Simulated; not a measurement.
# ReSb2: what a guessed cell relaxes into, part 2 of 3

The task: take a trial cell of ReSb2 to zero force and stress.

DFT PBE, scalar-relativistic, plane waves, PAW. Earlier steps stand in the parts before.

## (4) Coarse relaxation, continued

The end of the coarse run is made exact in the group found at a tolerance of 0.06 Å and reduced to its primitive cell.

Contents of input.yaml:

```yaml
crystal:
  lattice:
    - [5.0728516786, 0.0, 0.0]
    - [-2.5364258393, 4.3932184233, 0.0]
    - [0.0, 0.0, 2.9374452234]
  atoms:
    - { symbol: Re, position: [0.0, 0.0, 0.5] }
    - { symbol: Sb, position: [0.3333333333, 0.6666666667, 0.5] }
    - { symbol: Sb, position: [0.6666666667, 0.3333333333, 0.5] }
basis:
  ecutwfc: 420
kpoints:
  mp_grid: { grid: [6, 6, 6] }
hamiltonian:
  xc: pbe
scf:
  occupations: { method: gaussian, width: 0.1 }
  lower_state_search: "off"
output:
  forces: true
  stress: true
  eigenvalues: true
relax:
  adjacent_minimum: "off"
  f_tol: 0.04
  max_steps: 70
  cell: { stress_tol: 0.4 }
```

Launch:

```
$ dft run input.yaml --threads 1 --pin off --max-ram 2560MiB --backend cpu --events-out ev --progress --plain --runs-dir out
```

Output, cut to the lines that bear on the results:

```text
Warning: RAYON_NUM_THREADS=1 ignored (pool sized by the plan → 1); use --threads N
[...]
Pseudopotentials: kind: paw
Pseudopotential: Re, paw, valence charge 15, recommended cutoff 420 eV (normal), Re.paw
Pseudopotential: Sb, paw, valence charge 15, recommended cutoff 420 eV (normal), Sb.paw
Functional definition: PBE
[...]
Crystal: 3 atoms, lattice volume = 65.464 Å³
[...]
  cell:  # Å, volume = 65.6313 Å³
    - [5.09066306672099, 1.2928747853235865e-33, -2.020116852068104e-34]
    - [-2.545331533360495, 4.408643537887573, -7.650532178527767e-20]
    - [-1.1697528281476758e-34, -5.11538854637881e-20, 2.924366982952538]
  atoms:
    - { symbol: Re, position: [-9.817728818067745e-35, 1.5798644075051544e-35, 0.5] }
    - { symbol: Sb, position: [0.33333333333333337, 0.6666666666666667, 0.5] }
    - { symbol: Sb, position: [0.6666666666666665, 0.33333333333333337, 0.5] }
```

It took 6.5 s on 1 thread of Intel Xeon 6975P-C (Granite Rapids), shared host; peak memory 0.43 GiB.

Relaxation path:

```
step  E - E(step 1) (eV/cell)  largest force component (eV/Å)  pressure (GPa)  volume (Å³)
   1                   0.0000                          0.0000            0.35        65.46
   2                  -0.0006                          0.0000           -0.39        65.89
   3                  -0.0017                          0.0000            0.03        65.63
   4                  -0.0018                          0.0000            0.03        65.63
```

Step 1 is the start. Step 4 repeats the geometry before it on a plane-wave basis chosen anew for that cell, so its energy need not be comparable with the rows above.

|  | before | after | change |
| --- | --- | --- | --- |
| a (Å) | 5.073 | 5.091 | +0.4 % |
| b (Å) | 5.073 | 5.091 | +0.4 % |
| c (Å) | 2.937 | 2.924 | -0.4 % |
| volume (Å³/atom) | 21.82 | 21.88 | +0.3 % |
| shortest distance (Å) | 2.929 | 2.924 | -0.2 % |
| space group (0.01 Å) | P6/mmm | P6/mmm | same |

The run keeps the 24 symmetry operations of the start, so it could not have lowered the symmetry.

## (5) Spin check on a coarse mesh

Contents of input.yaml:

```yaml
crystal:
  lattice:
    - [5.0906630667, 0.0, 0.0]
    - [-2.5453315334, 4.4086435379, 0.0]
    - [0.0, 0.0, 2.924366983]
  atoms:
    - { symbol: Re, position: [0.0, 0.0, 0.5], spin: 1.0 }
    - { symbol: Sb, position: [0.3333333333, 0.6666666667, 0.5] }
    - { symbol: Sb, position: [0.6666666667, 0.3333333333, 0.5] }
basis:
  ecutwfc: 420
kpoints:
  mp_grid: { grid: [6, 6, 6] }
hamiltonian:
  xc: pbe
scf:
  occupations: { method: gaussian, width: 0.1 }
  lower_state_search: "off"
output:
  forces: true
  stress: true
  eigenvalues: true
  populations: true
magnetization:
  spin_polarized: true
```

Launch:

```
$ dft run input.yaml --threads 1 --pin off --max-ram 2560MiB --backend cpu --events-out ev --progress --plain --runs-dir out
```

Output, cut to the lines that bear on the results:

```text
[...]
SCF converged after 21 iterations
Magnetization: 0.1074 μB (22.5537 up, 22.4463 down)
Absolute magnetization: 0.1080 μB (∫|ρ↑−ρ↓|, with the PAW one-centre terms)
Spin contamination: 0.0017 ħ² per cell (⟨S²⟩ above its minimum at these occupations)
Per-site moments (μB) at R_I (Å): [(0.0841879937060963, 1.2063013804875), (0.0024534791641544116, 1.2063013804875), (0.0024534791641544263, 1.2063013804875)]
[...]
--- Stress (GPa, compression-positive) ---
        0.061086      -0.000000       0.000000
       -0.000000       0.061086       0.000000
        0.000000       0.000000       0.007390
  P = ⅓ Tr σ = 0.0432 GPa (0.432 kbar)
--- Band table (eV; the first three rows and the last of 56) ---
[...]
--- Löwdin populations: 3 sites ---
  site symbol       q [e]    m [muB]
     0     Re     14.9736     0.1009
     1     Sb     14.8816     0.0029
     2     Sb     14.8816     0.0029
  spilling = 0.005846 (of n_electrons = 45.000000)
```

Wall time 7.3 s (1 thread of Intel Xeon 6975P-C (Granite Rapids), shared host); peak memory 0.45 GiB.

Site by site:

```
atom  moment in the atom's sphere (μB)  Löwdin electrons
 Re1                              0.08             14.97
 Sb2                              0.00             14.88
 Sb3                              0.00             14.88
```

The Löwdin counts miss 0.26 of the 45 electrons, which the atomic orbitals do not span, so they are no charges.

The same cell is solved with trial moments on Re. The largest site moment that stays is 0.08 μB and the cell's total 0.11 μB. The workflow keeps spin only above 0.25 μB on a site, so the next run goes without spin.

(Part 2 of 3 ends here.)
